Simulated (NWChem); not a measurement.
# A workflow on the pair CH3LiS···SOF2

Wanted: a single-point energy (singlet CH3F2LiOS2, B97-D/3-21G), then a single-point energy (singlet CH3LiS, B97-D/3-21G), then a single-point energy (singlet SOF2, B97-D/3-21G), then the energy (singlet CH3LiS, B97-D/3-21G), then a single-point energy (singlet SOF2, B97-D/3-21G) of CH3F2LiOS2 and its partners. 

Program for the calculation: NWChem 7.3.0.

### Step 1. The molecule

CH3F2LiOS2 has 10 atoms, charge 0, and is taken as a singlet. The two molecules were placed rigidly side by side, at 1.3 times their contact distance; the pair isn't optimised.

Bond lengths: Li1–S2 2.134 Å, S2–C3 1.823 Å, O7–S8 1.419 Å, S8–F9 1.588 Å, S8–F10 1.588 Å, C3–H4 1.092 Å, C3–H5 1.091 Å, C3–H6 1.092 Å. Angles: Li1–S2–C3 108.6°, O7–S8–F9 106.5°, O7–S8–F10 106.4°, F9–S8–F10 93.0°, S2–C3–H4 112.0°, S2–C3–H5 108.5°, S2–C3–H6 111.8°, H4–C3–H5 107.8°, H4–C3–H6 108.8°, H5–C3–H6 107.8°.

### Step 2. The energy at B97-D/3-21G (run 1)

Input file ch3f2lios2.nw:

```
start ch3f2lios2
memory total 2200 mb
geometry units atomic noautosym nocenter noautoz
  Li -0.94754647 -4.42199693  1.93696928
  S  -2.06683126 -1.37500252 -0.45504605
  C   0.37904127  1.04819329 -0.36641790
  H   2.21812273  0.31346777 -0.94354025
  H  -0.13987753  2.54863583 -1.68185625
  H   0.55705347  1.88666477  1.50989117
  O   3.02378857 -12.10131477  4.83992876
  S   5.11424140 -10.59922817  4.08908387
  F   7.57235935 -12.23382237  4.62735346
  F   5.67197517 -8.72206872  6.36272676
end
basis spherical bse
  * library 3-21G
end
dft
  xc becke97-d
  grid fine
  convergence energy 1e-08
  iterations 100
  mulliken
  print low
end
task dft energy
```

Launch:

```console
$ nwchem ch3f2lios2.nw > ch3f2lios2.out
```

The log of the run:

```text
[...]
 d= 0,ls=0.0,diis     1  -1112.4811240932 -1.46D+03  5.81D-02  1.92D+00     0.8
[...]
 d= 0,ls=0.0,diis    13  -1112.7485536754 -9.41D-10  7.27D-07  4.57D-09     7.4
         Total DFT energy =    -1112.748553675415
      One electron energy =    -2233.306610755363
           Coulomb energy =      860.556145262932
    Exchange-Corr. energy =      -89.249726284075
 Nuclear repulsion energy =      349.255969289031
    Dispersion correction =       -0.004331187941
[...]
      Total Density - Mulliken Population Analysis
     ---------------------------------------------
    Atom       Charge   Shell Charges
 -----------   ------   -------------------------------------------------------
    1 Li   3     2.60   1.98  0.20  0.29  0.02  0.10
    2 S   16    16.25   2.00  1.96  5.88  1.03  2.49  0.89  2.01
    3 C    6     6.84   1.99  0.37  1.64  1.21  1.64
    4 H    1     0.78   0.48  0.30
    5 H    1     0.77   0.48  0.29
    6 H    1     0.78   0.48  0.30
    7 O    8     8.59   1.99  0.44  2.11  1.58  2.47
    8 S   16    14.72   2.00  1.96  5.87  1.22  2.33  0.56  0.77
    9 F    9     9.33   1.98  0.45  2.48  1.55  2.86
   10 F    9     9.34   1.98  0.45  2.49  1.55  2.86
[...]
```

Wall time 8.1 s (1 thread of Intel Xeon 6975P-C (Granite Rapids), shared host); peak memory 0.12 GiB.

### Step 3. CH3LiS: the energy at B97-D/3-21G (run 2)

Input file ch3lis.nw:

```
start ch3lis
title "CH3LiS energy"
memory 2200 mb

geometry units angstrom noautosym nocenter noautoz
Li    -0.501420    -2.340020     1.025000
S     -1.093720    -0.727620    -0.240800
C      0.200580     0.554680    -0.193900
H      1.173780     0.165880    -0.499300
H     -0.074020     1.348680    -0.890000
H      0.294780     0.998380     0.799000
end

basis spherical bse
* library 3-21G
end

dft
xc becke97-d
mult 1
grid fine
convergence energy 1e-08
maxiter 100
mulliken
noprint "final vectors analysis"
end

task dft energy
```

Launch:

```console
$ nwchem ch3lis.nw > ch3lis.out
```

The log of the run:

```text
[...]
          Wavefunction type:  closed shell.
          No. of atoms     :     6
          No. of electrons :    28
[...]
          Charge           :     0
          Spin multiplicity:     1
[...]
          AO basis - number of functions:    37
[...]
              XC Information
              --------------
                   Becke 97-D Method XC Functional
                  Becke 1997-D Exchange Functional  1.000
                Becke 1997-D Correlation Potential  1.000
[...]
 d= 0,ls=0.0,diis     1   -443.3609903426 -5.07D+02  3.64D-02  2.89D-01     0.3
[...]
 d= 0,ls=0.0,diis    10   -443.4028481713 -4.63D-10  8.24D-07  1.40D-09     2.4
         Total DFT energy =     -443.402848171296
      One electron energy =     -739.490206483776
           Coulomb energy =      266.081880916585
    Exchange-Corr. energy =      -34.104516881409
 Nuclear repulsion energy =       64.113176082412
    Dispersion correction =       -0.003181805108
[...]
      Total Density - Mulliken Population Analysis
     ---------------------------------------------
    Atom       Charge   Shell Charges
 -----------   ------   -------------------------------------------------------
    1 Li   3     2.57   1.98  0.20  0.29  0.02  0.08
    2 S   16    16.26   2.00  1.96  5.88  1.03  2.49  0.89  2.01
    3 C    6     6.84   1.99  0.37  1.64  1.21  1.64
    4 H    1     0.78   0.48  0.30
    5 H    1     0.77   0.48  0.29
    6 H    1     0.78   0.48  0.30
[...]
```

Wall time 3 s (1 thread of Intel Xeon 6975P-C (Granite Rapids), shared host); peak memory 0.11 GiB.

### Step 4. SOF2: a single-point energy at B97-D/3-21G (run 3)

Input file test.nw:

```
start test
memory stack 880 mb heap 220 mb global 1100 mb
geometry noautosym nocenter noautoz
  O     1.600120   -6.403740    2.561180
  S     2.706340   -5.608870    2.163850
  F     4.007120   -6.473860    2.448690
  F     3.001480   -4.615520    3.367010
end
basis "ao basis" spherical bse
  * library 3-21G
end
dft
  xc becke97-d
  grid fine
  convergence energy 1e-08
  maxiter 100
  mulliken
  print low
end
task dft energy
```

Launch:

```console
$ nwchem test.nw > test.out
```

The log of the run:

```text
[...]
 d= 0,ls=0.0,diis     1   -669.1220483715 -8.63D+02  7.72D-02  1.62D+00     0.2
[...]
 d= 0,ls=0.0,diis    11   -669.3437876049 -4.67D-09  4.27D-07  5.16D-10     1.8
         Total DFT energy =     -669.343787604910
      One electron energy =    -1312.414918506008
           Coulomb energy =      504.298950737727
    Exchange-Corr. energy =      -55.156295976539
 Nuclear repulsion energy =      193.929311469278
    Dispersion correction =       -0.000835329367
[...]
      Total Density - Mulliken Population Analysis
     ---------------------------------------------
    Atom       Charge   Shell Charges
 -----------   ------   -------------------------------------------------------
    1 O    8     8.59   1.99  0.44  2.11  1.58  2.48
    2 S   16    14.72   2.00  1.96  5.87  1.23  2.33  0.56  0.77
    3 F    9     9.34   1.98  0.45  2.49  1.55  2.87
    4 F    9     9.34   1.98  0.45  2.49  1.55  2.87
[...]
```

It took 2.4 s on 1 thread of Intel Xeon 6975P-C (Granite Rapids), shared host; peak memory 0.11 GiB.

### Step 5. CH3LiS among ghost functions: the energy at B97-D/3-21G (with ghost functions) (run 4)

Input file ch3lis.nw:

```
start ch3lis
memory stack 880 mb heap 220 mb global 1100 mb

geometry noautosym nocenter noautoz
  Li      -0.501420      -2.340020       1.025000
  S       -1.093720      -0.727620      -0.240800
  C        0.200580       0.554680      -0.193900
  H        1.173780       0.165880      -0.499300
  H       -0.074020       1.348680      -0.890000
  H        0.294780       0.998380       0.799000
  bqO      1.600120    -6.403740     2.561180
  bqS      2.706340    -5.608870     2.163850
  bqF      4.007120    -6.473860     2.448690
  bqF      3.001480    -4.615520     3.367010
end

basis spherical bse
  Li library 3-21G
  S library 3-21G
  C library 3-21G
  H library 3-21G
  bqO library O 3-21G
  bqS library S 3-21G
  bqF library F 3-21G
end

dft
  xc becke97-d
  grid fine
  convergence energy 1e-08
  iterations 100
  mulliken
  noprint "final vectors analysis"
end

task dft
```

Launch:

```console
$ nwchem ch3lis.nw > ch3lis.out
```

The log of the run:

```text
[...]
          Wavefunction type:  closed shell.
          No. of atoms     :    10
          No. of electrons :    28
[...]
          Charge           :     0
          Spin multiplicity:     1
[...]
          AO basis - number of functions:    77
[...]
              XC Information
              --------------
                   Becke 97-D Method XC Functional
                  Becke 1997-D Exchange Functional  1.000
                Becke 1997-D Correlation Potential  1.000
[...]
 d= 0,ls=0.0,diis     1   -443.3612300320 -5.07D+02  1.75D-02  2.89D-01     0.7
[...]
 d= 0,ls=0.0,diis    10   -443.4031073337 -4.59D-10  3.97D-07  1.40D-09     5.3
         Total DFT energy =     -443.403107333700
      One electron energy =     -739.487623812336
           Coulomb energy =      266.078738624018
    Exchange-Corr. energy =      -34.104216422685
 Nuclear repulsion energy =       64.113176082412
    Dispersion correction =       -0.003181805108
[...]
      Total Density - Mulliken Population Analysis
     ---------------------------------------------
    Atom       Charge   Shell Charges
 -----------   ------   -------------------------------------------------------
    1 Li   3     2.57   1.98  0.20  0.29  0.02  0.08
    2 S   16    16.25   2.00  1.96  5.88  1.03  2.49  0.89  2.01
    3 C    6     6.84   1.99  0.37  1.64  1.21  1.64
    4 H    1     0.78   0.48  0.30
    5 H    1     0.77   0.48  0.29
    6 H    1     0.78   0.48  0.30
    7 X    0     0.00  -0.00 -0.00  0.00  0.00 -0.00
    8 X    0    -0.00   0.00  0.00 -0.00  0.00  0.00 -0.00 -0.00
    9 X    0    -0.00   0.00  0.00 -0.00 -0.00  0.00
   10 X    0     0.00  -0.00 -0.00  0.00  0.00 -0.00
[...]
```

Run time: 6 s. Hardware: 1 thread of Intel Xeon 6975P-C (Granite Rapids), shared host; peak memory 0.12 GiB.

### Step 6. SOF2 among ghost functions: the energy at B97-D/3-21G (with ghost functions) (run 5)

Input file f2os.nw:

```
START f2os
TITLE "F2OS"
memory total 2200 mb
charge 0

GEOMETRY units au noautosym nocenter noautoz
 O    3.02378857 -12.10131477   4.83992876
 S    5.11424140 -10.59922817   4.08908387
 F    7.57235935 -12.23382237   4.62735346
 F    5.67197517  -8.72206872   6.36272676
 bqLi    -0.947546    -4.421997     1.936969
 bqS     -2.066831    -1.375003    -0.455046
 bqC      0.379041     1.048193    -0.366418
 bqH      2.218123     0.313468    -0.943540
 bqH     -0.139878     2.548636    -1.681856
 bqH      0.557053     1.886665     1.509891
END

BASIS spherical bse
 O library 3-21G
 S library 3-21G
 F library 3-21G
 bqLi library Li 3-21G
 bqS library S 3-21G
 bqC library C 3-21G
 bqH library H 3-21G
END

DFT
 xc becke97-d
 grid fine
 convergence energy 1e-08
 iterations 100
 mulliken
 print low
END

TASK dft energy
```

Launch:

```console
$ nwchem f2os.nw > f2os.out
```

The log of the run:

```text
[...]
 d= 0,ls=0.0,diis     1   -669.1242056748 -8.63D+02  3.99D-02  1.62D+00     0.7
[...]
 d= 0,ls=0.0,diis    11   -669.3463460152 -8.36D-09  5.48D-07  4.88D-09     5.8
         Total DFT energy =     -669.346346015230
      One electron energy =    -1312.331240531299
           Coulomb energy =      504.206139471578
    Exchange-Corr. energy =      -55.149707042873
 Nuclear repulsion energy =      193.929297417302
    Dispersion correction =       -0.000835329939
[...]
      Total Density - Mulliken Population Analysis
     ---------------------------------------------
    Atom       Charge   Shell Charges
 -----------   ------   -------------------------------------------------------
    1 O    8     8.59   1.99  0.44  2.11  1.58  2.47
    2 S   16    14.71   2.00  1.96  5.87  1.23  2.33  0.56  0.76
    3 F    9     9.34   1.98  0.45  2.49  1.55  2.86
    4 F    9     9.34   1.98  0.45  2.49  1.55  2.86
    5 X    0     0.02  -0.00 -0.00 -0.00  0.00  0.02
    6 X    0    -0.00   0.00  0.00 -0.00 -0.00 -0.00 -0.00 -0.00
    7 X    0     0.00  -0.00 -0.00 -0.00  0.00  0.00
    8 X    0    -0.00  -0.00 -0.00
    9 X    0    -0.00  -0.00 -0.00
   10 X    0    -0.00  -0.00 -0.00
[...]
```

Run time: 6.6 s. Hardware: 1 thread of Intel Xeon 6975P-C (Granite Rapids), shared host; peak memory 0.12 GiB.

### Step 7. Results

```
                                                                                                                  quantity           value
                                                                                          run 1, B97-D/3-21G: total energy  -1112.74855 Eh
                                                                                     run 1, B97-D/3-21G: dispersion energy   -11.37 kJ/mol
                                                                                                      CH3LiS: total energy   -443.40285 Eh
                                                                                                     CH3LiS: dipole moment          6.26 D
                                                                                                 CH3LiS: dispersion energy    -8.35 kJ/mol
                                                                                                        SOF2: total energy   -669.34379 Eh
                                                                                                   SOF2: dispersion energy    -2.19 kJ/mol
                                                                                CH3LiS among ghost functions: total energy   -443.40311 Eh
                                                                               CH3LiS among ghost functions: dipole moment          6.27 D
                                                                           CH3LiS among ghost functions: dispersion energy    -8.35 kJ/mol
                                                                                  SOF2 among ghost functions: total energy   -669.34635 Eh
                                                                             SOF2 among ghost functions: dispersion energy    -2.19 kJ/mol
              interaction energy of the rigid parts CH3LiS and SOF2 (parts in their own basis; closest atoms 4.72 Å apart)       -0.052 eV
interaction energy of the rigid parts CH3LiS and SOF2 (parts in the whole basis, counterpoise; closest atoms 4.72 Å apart)        0.024 eV
```

In words: The interaction energy of the rigid parts CH3LiS and SOF2 (parts in their own basis; closest atoms 4.72 Å apart) is −0.05 eV (−5.0 kJ/mol). Without counterpoise this holds the superposition error of the basis. The interaction energy of the rigid parts CH3LiS and SOF2 (parts in the whole basis, counterpoise; closest atoms 4.72 Å apart) is 0.02 eV (2.4 kJ/mol): the parts repel at this shape. The basis-set superposition error is 7.4 kJ/mol. It is larger than the uncorrected attraction, which is thus an artefact of the basis. Mulliken charges (run 1, B97-D/3-21G) run from -0.84 on C3 to +1.28 on S8. Mulliken charges (CH3LiS) run from -0.84 on C3 to +0.43 on Li1.
